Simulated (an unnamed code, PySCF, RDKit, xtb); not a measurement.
# Isomers of CH9N3Zr, a sample narrowed down, part 2 of 2

A sample of isomers of CH9N3Zr is drawn. Aim: find which of them has the lowest free energy at 298.15 K, then its properties. The sample is small against all isomers, and the most stable one of this formula need not be in it. One structure proposed beforehand is put among the starts (marked given), to see whether the search confirms or beats it.

xtb, the unnamed code and PySCF; isolated molecules. Earlier steps stand in the parts before.

## Step 10: c848d at MP2/def2-TZVPP

Input file input.yaml:

```yaml
crystal:
  periodic: [false, false, false]
  atoms:
    - {symbol: C, position_ang: [-1.238454, 1.410534, 1.860386]}
    - {symbol: "N", position_ang: [0.677097, -1.466875, 1.697661]}
    - {symbol: N, position_ang: [-0.443725, -0.082965, -1.157447]}
    - {symbol: N, position_ang: [-2.591803, -1.631945, 0.919689]}
    - {symbol: Zr, position_ang: [-0.883100, -0.531112, 0.780817]}
    - {symbol: H, position_ang: [-1.305461, 1.270239, 2.955296]}
    - {symbol: H, position_ang: [-0.426289, 2.139128, 1.679869]}
    - {symbol: H, position_ang: [-2.180081, 1.894910, 1.541303]}
    - {symbol: H, position_ang: [1.559329, -1.787740, 1.306195]}
    - {symbol: H, position_ang: [0.698158, -1.643940, 2.701528]}
    - {symbol: H, position_ang: [-0.900679, -0.390136, -2.012703]}
    - {symbol: H, position_ang: [0.291772, 0.574399, -1.415395]}
    - {symbol: H, position_ang: [-2.731359, -2.565735, 1.297992]}
    - {symbol: H, position_ang: [-3.503014, -1.267837, 0.642779]}
basis:
  gaussian:
    orbitals: def2-TZVPP
correlation:
  method: mp2
  frozen_orbitals: {Zr: 0, C: 1, H: 0, "N": 1}
```

The run is started by

```
$ dft run input.yaml --threads 2 --pin off --max-ram 6090MiB --events-out events.jsonl --progress --plain --runs-dir runs
```

Output:

```text
Warning: RAYON_NUM_THREADS=2 ignored (pool sized by the plan → 2); use --threads N
Functional definition: HF
  name "HF"
  exchange = exact_x
  correlation = 0
1813 factors; integrals over basis functions are off by at most 1.2e-3 eV
mean field evaluation 1: about -6880.1187 eV, gradient 6.9e1 eV
mean field evaluation 2: about -6880.2248 eV, gradient 6.9e1 eV
mean field evaluation 4: about -6889.6518 eV, gradient 4.5e0 eV
mean field evaluation 8: about -6889.7559 eV, gradient 3.7e-1 eV
mean field -6889.75683439 eV, -253.1938936190 hartree, gradient 9.7e-6 eV, S^2 0.000000; 0 other end points of the search recorded, 0 dependent functions left out
4 core orbitals not correlated: weight in the atoms' cores, before any rotation towards them, 1.000 or more for the frozen orbitals, at most 0.000 for the correlated occupied ones
reference -6889.75683439 eV, -253.1938936190 hartree; 20, 20 occupied and 282, 282 virtual orbitals, 1813 factors
second order -32.53130475 eV of doubles, -0.00000000 eV of singles
Total energy: -6922.28813914 eV, -254.3893970181 hartree
```

Wall time 11 s (2 threads of Arm Neoverse V1, shared host); peak memory 0.86 GiB.

## Step 11: c333 at CCSD(T)/def2-SVP

Input file input.yaml:

```yaml
crystal:
  periodic: [false, false, false]
  atoms:
    - {symbol: C, position_ang: [-1.110078, -0.771862, 1.589835]}
    - {symbol: N, position_ang: [0.232569, 2.283464, -1.208423]}
    - {symbol: N, position_ang: [-0.005905, -1.460960, -0.457395]}
    - {symbol: "N", position_ang: [-0.208209, -0.487797, 0.518607]}
    - {symbol: Zr, position_ang: [1.120417, 0.576580, -0.584655]}
    - {symbol: H, position_ang: [-0.793026, -1.652592, 2.182929]}
    - {symbol: H, position_ang: [-2.142196, -0.961500, 1.232591]}
    - {symbol: H, position_ang: [-1.141502, 0.092635, 2.268686]}
    - {symbol: H, position_ang: [0.645853, 2.832933, -1.963399]}
    - {symbol: H, position_ang: [-0.638209, 2.730414, -0.932811]}
    - {symbol: H, position_ang: [-0.824958, -1.686618, -1.029462]}
    - {symbol: H, position_ang: [0.425973, -2.329892, -0.128335]}
    - {symbol: H, position_ang: [2.507890, 1.027147, 0.608873]}
    - {symbol: H, position_ang: [1.931391, -0.191961, -2.097041]}
basis:
  gaussian: {orbitals: def2-SVP}
correlation: {method: ccsd_t, frozen_orbitals: {Zr: 0, C: 1, H: 0, "N": 1}}
```

The run is started by

```
$ dft run input.yaml --threads 2 --pin off --max-ram 6090MiB --events-out events.jsonl --progress --plain --runs-dir runs
```

Output, cut to the lines that bear on the results:

```text
Warning: RAYON_NUM_THREADS=2 ignored (pool sized by the plan → 2); use --threads N
[... 2 set-up lines as earlier in the session ...]
[...]
1376 factors; integrals over basis functions are off by at most 1.5e-3 eV
[...]
mean field -6879.81406746 eV, -252.8285036739 hartree, gradient 2.5e-6 eV, S^2 0.000000; 0 other end points of the search recorded, 0 dependent functions left out
4 core orbitals not correlated: weight in the atoms' cores, before any rotation towards them, 1.000 or more for the frozen orbitals, at most 0.000 for the correlated occupied ones
reference -6879.81406746 eV, -252.8285036739 hartree; 20, 20 occupied and 108, 108 virtual orbitals, 1376 factors
second order -25.01870110 eV of doubles, -0.00000000 eV of singles
cycle   1  -25.51221876 eV  change   -4.9e-1 eV  update   1.4e-1
[...]
cycle  10  -26.41112112 eV  change    1.7e-5 eV  update   3.1e-5
perturbative correction -0.87559581 eV, -0.0321775525 hartree
Total energy: -6907.10078439 eV, -253.8312720253 hartree
```

It took 58 s on 2 threads of Arm Neoverse V1, shared host; peak memory 1.1 GiB.

## Step 12: The ranking

Energies in kcal/mol from c848d; G adds the thermal terms to the CCSD(T)/def2-SVP + MP2/def2-TZVPP - MP2/def2-SVP energy.

```csv
label,SMILES,spin,PBE0-D4/def2-SVP,HF/def2-SVP,MP2/def2-SVP,CCSD(T)/def2-SVP + MP2/def2-TZVPP - MP2/def2-SVP,G,share at equilibrium,T1
c848d,[CH3][Zr]([NH2])([NH2])[NH2],singlet,0.0,0.0,0.0,0.0,0.0,100.0 %,0.017
c582,[CH3][N]1[NH2][ZrH2]1[NH2] ‡,singlet,64.6,66.3,69.4,72.9,75.0,< 0.1 %,0.017
c333,[CH3][N]1[NH2][ZrH2]1[NH2] ‡,singlet,63.8,65.4,68.6,72.6,75.1,< 0.1 %,0.017
```

‡ marks the bonded skeleton alone, with all bonds drawn single: no Lewis structure was assigned that passes a check against the bond lengths.

Lowest found: c848d, `[CH3][Zr]([NH2])([NH2])[NH2]`, a singlet. Bond lengths: C1–Zr5 2.250 Å, N2–Zr5 2.037 Å, N3–Zr5 2.037 Å, N4–Zr5 2.037 Å, C1–H6 1.106 Å, C1–H7 1.106 Å, C1–H8 1.106 Å, N2–H9 1.017 Å, N2–H10 1.020 Å, N3–H11 1.017 Å, N3–H12 1.020 Å, N4–H13 1.017 Å, N4–H14 1.020 Å. Some angles: C1–Zr5–N2 107.5°, C1–Zr5–N3 107.5°, C1–Zr5–N4 107.5°, N2–Zr5–N3 111.3°, N2–Zr5–N4 111.3°, N3–Zr5–N4 111.4°, Zr5–C1–H6 112.0°, Zr5–C1–H7 112.0°, Zr5–C1–H8 112.0°, Zr5–N2–H9 129.5°.

```xyz
14

C    -1.2385    1.4105    1.8604
N     0.6771   -1.4669    1.6977
N    -0.4437   -0.0830   -1.1574
N    -2.5918   -1.6319    0.9197
Zr   -0.8831   -0.5311    0.7808
H    -1.3055    1.2702    2.9553
H    -0.4263    2.1391    1.6799
H    -2.1801    1.8949    1.5413
H     1.5593   -1.7877    1.3062
H     0.6982   -1.6439    2.7015
H    -0.9007   -0.3901   -2.0127
H     0.2918    0.5744   -1.4154
H    -2.7314   -2.5657    1.2980
H    -3.5030   -1.2678    0.6428
```

## Step 13: Density, orbitals and dipole (PBE0/def2-SVPD)

Input file input.yaml:

```yaml
crystal:
  periodic: [false, false, false]
  atoms:
    - {symbol: C, position_ang: [-1.238454, 1.410534, 1.860386]}
    - {symbol: N, position_ang: [0.677097, -1.466875, 1.697661]}
    - {symbol: N, position_ang: [-0.443725, -0.082965, -1.157447]}
    - {symbol: N, position_ang: [-2.591803, -1.631945, 0.919689]}
    - {symbol: Zr, position_ang: [-0.883100, -0.531112, 0.780817]}
    - {symbol: H, position_ang: [-1.305461, 1.270239, 2.955296]}
    - {symbol: H, position_ang: [-0.426289, 2.139128, 1.679869]}
    - {symbol: H, position_ang: [-2.180081, 1.894910, 1.541303]}
    - {symbol: H, position_ang: [1.559329, -1.787740, 1.306195]}
    - {symbol: H, position_ang: [0.698158, -1.643940, 2.701528]}
    - {symbol: H, position_ang: [-0.900679, -0.390136, -2.012703]}
    - {symbol: H, position_ang: [0.291772, 0.574399, -1.415395]}
    - {symbol: H, position_ang: [-2.731359, -2.565735, 1.297992]}
    - {symbol: H, position_ang: [-3.503014, -1.267837, 0.642779]}
basis:
  gaussian:
    orbitals: def2-SVPD
hamiltonian:
  xc: {name: PBE0}
output: {forces: true, orbitals: {seedname: orbitals}}
```

The run is started by

```
$ dft run input.yaml --threads 2 --pin off --max-ram 6090MiB --events-out events.jsonl --progress --plain --runs-dir runs
```

Output, cut to the lines that bear on the results:

```text
Warning: RAYON_NUM_THREADS=2 ignored (pool sized by the plan → 2); use --threads N
[... 2 set-up lines as earlier in the session ...]
[...]
1626 factors; their error is unknown
[...]
mean field -6926.61049072 eV, -254.5482405089 hartree, gradient 6.7e-5 eV, S^2 0.000000; 0 other end points of the search recorded, 0 dependent functions left out
[...]
reference -6926.61055193 eV, -254.5482427582 hartree; 24, 24 occupied and 162, 162 virtual orbitals, 1626 factors
Total energy: -6926.61055193 eV, -254.5482427582 hartree
Atom 0 at    -1.238454     1.410534     1.860386 Å, force    -0.010080     0.051934     0.028557 eV/Å
Atom 1 at     0.677097    -1.466875     1.697661 Å, force     0.234893    -0.144794     0.168133 eV/Å
Atom 2 at    -0.443725    -0.082965    -1.157447 Å, force     0.087257     0.088426    -0.300553 eV/Å
Atom 3 at    -2.591803    -1.631945     0.919689 Å, force    -0.283970    -0.151760     0.012509 eV/Å
Atom 4 at    -0.883100    -0.531112     0.780817 Å, force    -0.027319     0.145808     0.082769 eV/Å
Atom 5 at    -1.305461     1.270239     2.955296 Å, force     0.003965     0.002333    -0.044646 eV/Å
Atom 6 at    -0.426289     2.139128     1.679869 Å, force    -0.031840    -0.031072     0.005080 eV/Å
Atom 7 at    -2.180081     1.894910     1.541303 Å, force     0.037745    -0.022079     0.011754 eV/Å
Atom 8 at     1.559329    -1.787740     1.306195 Å, force    -0.096775     0.039782     0.004954 eV/Å
Atom 9 at     0.698158    -1.643940     2.701528 Å, force    -0.018930     0.021081    -0.101713 eV/Å
Atom 10 at    -0.900679    -0.390136    -2.012703 Å, force     0.024062     0.007258     0.104142 eV/Å
Atom 11 at     0.291772     0.574399    -1.415395 Å, force    -0.068955    -0.069138     0.042438 eV/Å
Atom 12 at    -2.731359    -2.565735     1.297992 Å, force     0.049718     0.087443    -0.033202 eV/Å
Atom 13 at    -3.503014    -1.267837     0.642779 Å, force     0.100231    -0.025221     0.019779 eV/Å
Dipole moment:     0.041038    -0.224788    -0.125231 e Å
```

It took 8.7 s on 2 threads of Arm Neoverse V1, shared host; peak memory 0.51 GiB.

## Step 14: Electronic excitations (TD-PBE0/def2-SVPD)

An in-house driver calls PySCF's response routines at TD-PBE0/def2-SVPD; it has no typed input.

Output:

```text
coarse grid: 51000 points
cycle   1  E = -253.5819292628  dE = -5.445e+00  |g| = 1.844e+00  |ddm| = 5.935e+00
cycle   2  E = -253.0181899934  dE =  5.637e-01  |g| = 2.171e+00  |ddm| = 1.439e+01
cycle   3  E = -254.5087920258  dE = -1.491e+00  |g| = 3.847e-01  |ddm| = 1.360e+01
cycle   4  E = -254.5237165704  dE = -1.492e-02  |g| = 3.031e-01  |ddm| = 8.171e-01
cycle   5  E = -254.5481108359  dE = -2.439e-02  |g| = 2.884e-02  |ddm| = 3.618e-01
cycle   6  E = -254.5482721221  dE = -1.613e-04  |g| = 1.300e-02  |ddm| = 4.860e-02
cycle   7  E = -254.5483089361  dE = -3.681e-05  |g| = 4.243e-03  |ddm| = 2.104e-02
cycle   8  E = -254.5483137169  dE = -4.781e-06  |g| = 2.705e-04  |ddm| = 6.629e-03
final grid: 106936 points
cycle   9  E = -254.5483264688  dE = -9.876e-08  |g| = 3.316e-04  |ddm| = 1.078e-02
cycle  10  E = -254.5483264109  dE =  5.790e-08  |g| = 5.909e-04  |ddm| = 1.093e-03
cycle  11  E = -254.5483264987  dE = -8.785e-08  |g| = 2.208e-05  |ddm| = 6.306e-04
cycle  12  E = -254.5483264989  dE = -1.108e-10  |g| = 1.270e-05  |ddm| = 6.073e-05
converged SCF energy = -254.5483264989

Static polarisability (au): isotropic 85.995, principal 84.576 84.598 88.813

Singlet excitations
state   eV       nm        f      main configurations
  1   5.0875    243.7   0.00471   H->L+1 0.94
  2   5.0895    243.6   0.00473   H->L+2 0.94
  3   5.5535    223.3   0.00142   H-3->L+1 0.64, H-2->L+1 0.20, H-1->L+2 0.13
  4   5.5553    223.2   0.00145   H-3->L+2 0.74, H-1->L+1 0.14
  5   5.5714    222.5   0.01779   H->L 0.44, H-1->L+2 0.25, H-2->L+1 0.25
  6   5.6183    220.7   0.00011   H->L 0.52, H-1->L+2 0.21, H-2->L+1 0.20
  7   5.9095    209.8   0.04035   H-3->L+1 0.20, H-1->L+2 0.19, H-1->L+1 0.15
  8   5.9104    209.8   0.04045   H-2->L+2 0.21, H-1->L+1 0.19, H-3->L+2 0.15

Triplet excitations (Tamm-Dancoff, eV): 4.7464 4.7475 5.1960
```

The roots found:

```csv
excited state,energy (eV),strength
1,5.088,0.0047
2,5.090,0.0047
3,5.553,0.0014
4,5.555,0.0014
5,5.571,0.0178
6,5.618,0.0001
7,5.910,0.0403
8,5.910,0.0404
```

## Step 15: The cation at the same geometry (PBE0/def2-SVPD)

Edit input.yaml of step 13 so:

```diff
@@ -5,3 +5,3 @@
     - {symbol: N, position_ang: [0.677097, -1.466875, 1.697661]}
-    - {symbol: N, position_ang: [-0.443725, -0.082965, -1.157447]}
+    - {symbol: "N", position_ang: [-0.443725, -0.082965, -1.157447]}
     - {symbol: N, position_ang: [-2.591803, -1.631945, 0.919689]}
@@ -20,4 +20,7 @@
     orbitals: def2-SVPD
+total_charge: 1
+magnetization:
+  spin_polarized: true
+  initial_magnetization: 1
 hamiltonian:
   xc: {name: PBE0}
-output: {forces: true, orbitals: {seedname: orbitals}}
```

The run is started by

```
$ dft run input.yaml --threads 2 --pin off --max-ram 6090MiB --events-out events.jsonl --progress --plain --runs-dir runs
```

Output:

```text
Warning: RAYON_NUM_THREADS=2 ignored (pool sized by the plan → 2); use --threads N
[... 2 set-up lines as earlier in the session ...]
  parameter a = 0.25
  parameter kappa = 0.804
  parameter beta = 0.06672455060314922
  exchange = (1 - a)*pbe_x(kappa = kappa, mu = beta*pi^2/3) + a*exact_x
  correlation = pbe_c(beta = beta)
1626 factors; their error is unknown
mean field evaluation 1: about -6890.4188 eV, gradient 8.2e1 eV
mean field evaluation 2: about -6784.8522 eV, gradient 1.6e2 eV
mean field evaluation 4: about -6916.0674 eV, gradient 2.0e1 eV
mean field evaluation 8: about -6918.1011 eV, gradient 7.8e-1 eV
mean field evaluation 16: about -6918.1058 eV, gradient 1.5e-2 eV
mean field evaluation 32: about -6918.0462 eV, gradient 3.0e0 eV
mean field -6918.10576979 eV, -254.2356977793 hartree, gradient 3.0e-5 eV, S^2 0.775094; 4 other end points of the search recorded, 0 dependent functions left out
reference -6918.10582273 eV, -254.2356997247 hartree; 24, 23 occupied and 162, 163 virtual orbitals, 1626 factors
Total energy: -6918.10582273 eV, -254.2356997247 hartree
```

Run time: 20 s. Hardware: 2 threads of Arm Neoverse V1, shared host; peak memory 0.63 GiB.

Difference from the parent: 8.50 eV.

## Step 16: The anion at the same geometry (PBE0/def2-SVPD)

Input file input.yaml:

```yaml
crystal:
  periodic: [false, false, false]
  atoms:
    - symbol: C
      position_ang: [-1.238454, 1.410534, 1.860386]
    - symbol: "N"
      position_ang: [0.677097, -1.466875, 1.697661]
    - symbol: N
      position_ang: [-0.443725, -0.082965, -1.157447]
    - symbol: "N"
      position_ang: [-2.591803, -1.631945, 0.919689]
    - symbol: Zr
      position_ang: [-0.883100, -0.531112, 0.780817]
    - symbol: H
      position_ang: [-1.305461, 1.270239, 2.955296]
    - symbol: H
      position_ang: [-0.426289, 2.139128, 1.679869]
    - symbol: H
      position_ang: [-2.180081, 1.894910, 1.541303]
    - symbol: H
      position_ang: [1.559329, -1.787740, 1.306195]
    - symbol: H
      position_ang: [0.698158, -1.643940, 2.701528]
    - symbol: H
      position_ang: [-0.900679, -0.390136, -2.012703]
    - symbol: H
      position_ang: [0.291772, 0.574399, -1.415395]
    - symbol: H
      position_ang: [-2.731359, -2.565735, 1.297992]
    - symbol: H
      position_ang: [-3.503014, -1.267837, 0.642779]
basis:
  gaussian: {orbitals: def2-SVPD}
total_charge: -1
magnetization: {spin_polarized: true, initial_magnetization: 1}
hamiltonian: {xc: pbe0}
scf: {lower_state_search: off}
```

The run is started by

```
$ dft run input.yaml --threads 2 --pin off --max-ram 6090MiB --events-out events.jsonl --progress --plain --runs-dir runs
```

Output, cut to the lines that bear on the results:

```text
Warning: RAYON_NUM_THREADS=2 ignored (pool sized by the plan → 2); use --threads N
[... 2 set-up lines as earlier in the session ...]
[...]
1626 factors; their error is unknown
[...]
mean field -6925.71234539 eV, -254.5152342766 hartree, gradient 4.4e-6 eV, S^2 0.750433; 0 other end points of the search recorded, 0 dependent functions left out
reference -6925.71240160 eV, -254.5152363423 hartree; 25, 24 occupied and 161, 162 virtual orbitals, 1626 factors
Total energy: -6925.71240160 eV, -254.5152363423 hartree
Checks for a lower state left out: stability, starts, cluster_reference, orbital_swaps, neighbouring_geometries, increment
```

It took 12 s on 2 threads of Arm Neoverse V1, shared host; peak memory 0.56 GiB.

Parent less the species with the added electron: -0.90 eV. The extra electron isn't bound at this geometry, so the number measures the basis, not the molecule.

## Step 17: The triplet at the same geometry (PBE0/def2-SVPD)

Input file input.yaml:

```yaml
crystal:
  periodic: [false, false, false]
  atoms:
    - {symbol: C, position_ang: [-1.238454, 1.410534, 1.860386]}
    - {symbol: "N", position_ang: [0.677097, -1.466875, 1.697661]}
    - {symbol: N, position_ang: [-0.443725, -0.082965, -1.157447]}
    - {symbol: "N", position_ang: [-2.591803, -1.631945, 0.919689]}
    - {symbol: Zr, position_ang: [-0.883100, -0.531112, 0.780817]}
    - {symbol: H, position_ang: [-1.305461, 1.270239, 2.955296]}
    - {symbol: H, position_ang: [-0.426289, 2.139128, 1.679869]}
    - {symbol: H, position_ang: [-2.180081, 1.894910, 1.541303]}
    - {symbol: H, position_ang: [1.559329, -1.787740, 1.306195]}
    - {symbol: H, position_ang: [0.698158, -1.643940, 2.701528]}
    - {symbol: H, position_ang: [-0.900679, -0.390136, -2.012703]}
    - {symbol: H, position_ang: [0.291772, 0.574399, -1.415395]}
    - {symbol: H, position_ang: [-2.731359, -2.565735, 1.297992]}
    - {symbol: H, position_ang: [-3.503014, -1.267837, 0.642779]}
basis:
  gaussian:
    orbitals: def2-SVPD
magnetization:
  spin_polarized: true
  initial_magnetization: 2
hamiltonian:
  xc: {name: PBE0}
```

The run is started by

```
$ dft run input.yaml --threads 2 --pin off --max-ram 6090MiB --events-out events.jsonl --progress --plain --runs-dir runs
```

Output, cut to the lines that bear on the results:

```text
Warning: RAYON_NUM_THREADS=2 ignored (pool sized by the plan → 2); use --threads N
[... 7 set-up lines as earlier in the session ...]
1626 factors; their error is unknown
mean field evaluation 1: about -6905.0925 eV, gradient 6.3e1 eV
mean field evaluation 2: about -6881.9812 eV, gradient 8.9e1 eV
mean field evaluation 4: about -6920.9911 eV, gradient 1.1e1 eV
mean field evaluation 8: about -6921.7424 eV, gradient 6.2e-1 eV
mean field evaluation 16: about -6921.7541 eV, gradient 3.8e-2 eV
mean field evaluation 32: about -6921.7550 eV, gradient 1.8e-5 eV
mean field evaluation 64: about -6921.7536 eV, gradient 9.9e-3 eV
mean field -6921.75502207 eV, -254.3698053271 hartree, gradient 8.4e-6 eV, S^2 2.008931; 8 other end points of the search recorded, 0 dependent functions left out
reference -6921.75508805 eV, -254.3698077519 hartree; 25, 23 occupied and 161, 163 virtual orbitals, 1626 factors
Total energy: -6921.75508805 eV, -254.3698077519 hartree
```

Wall time 1.7 min (2 threads of Arm Neoverse V1, shared host); peak memory 0.91 GiB.

It lies 4.86 eV above the singlet.

## Step 18: Outcome

The summary covers parts 1 to 2.

| quantity | value |
| --- | --- |
| lowest structure found | [CH3][Zr]([NH2])([NH2])[NH2], singlet |
| next finalist | [CH3][N]1[NH2][ZrH2]1[NH2] ‡, singlet, 75.0 kcal/mol higher in G |
| share at equilibrium, among the finalists | 100.0 % |
| funnel | 10 starts, 6 minima at GFN2-xTB, 7 screening runs, 3 relaxed, 3 ranked |
| dipole moment (PBE0/def2-SVPD) | 1.25 D |
| HOMO energy (PBE0/def2-SVPD) | -6.77 eV |
| LUMO energy (PBE0/def2-SVPD) | -0.10 eV |
| HOMO–LUMO gap (PBE0/def2-SVPD) | 6.66 eV |
| lowest excitation (TD-PBE0/def2-SVPD) | 5.09 eV (f = 0.005) |
| lowest triplet excitation, same level, Tamm-Dancoff | 4.75 eV |
| vertical ionisation energy | 8.50 eV |
| vertical electron affinity | -0.90 eV (unbound: the value depends on the basis) |
| vertical triplet less singlet | +4.86 eV |

**Reading.** The lowest structure found is `[CH3][Zr]([NH2])([NH2])[NH2]`. Among the finalists first place is clear (75.0 kcal/mol); structures outside the list aren't covered. PBE0-D4/def2-SVP, HF/def2-SVP and MP2/def2-SVP already put its bonding pattern lowest among the structures in one piece. Spin-orbit coupling, which matters for elements this heavy, is left out. The structure proposed beforehand is the winner. Lowest found is not proven lowest: the search is finite, and each finalist counts with one conformer. Only 1 drawn pattern was tried, so whole families of isomers are missing, and the result ranks this sample alone.

‡ marks the bonded skeleton alone, with all bonds drawn single: no Lewis structure was assigned that passes a check against the bond lengths.
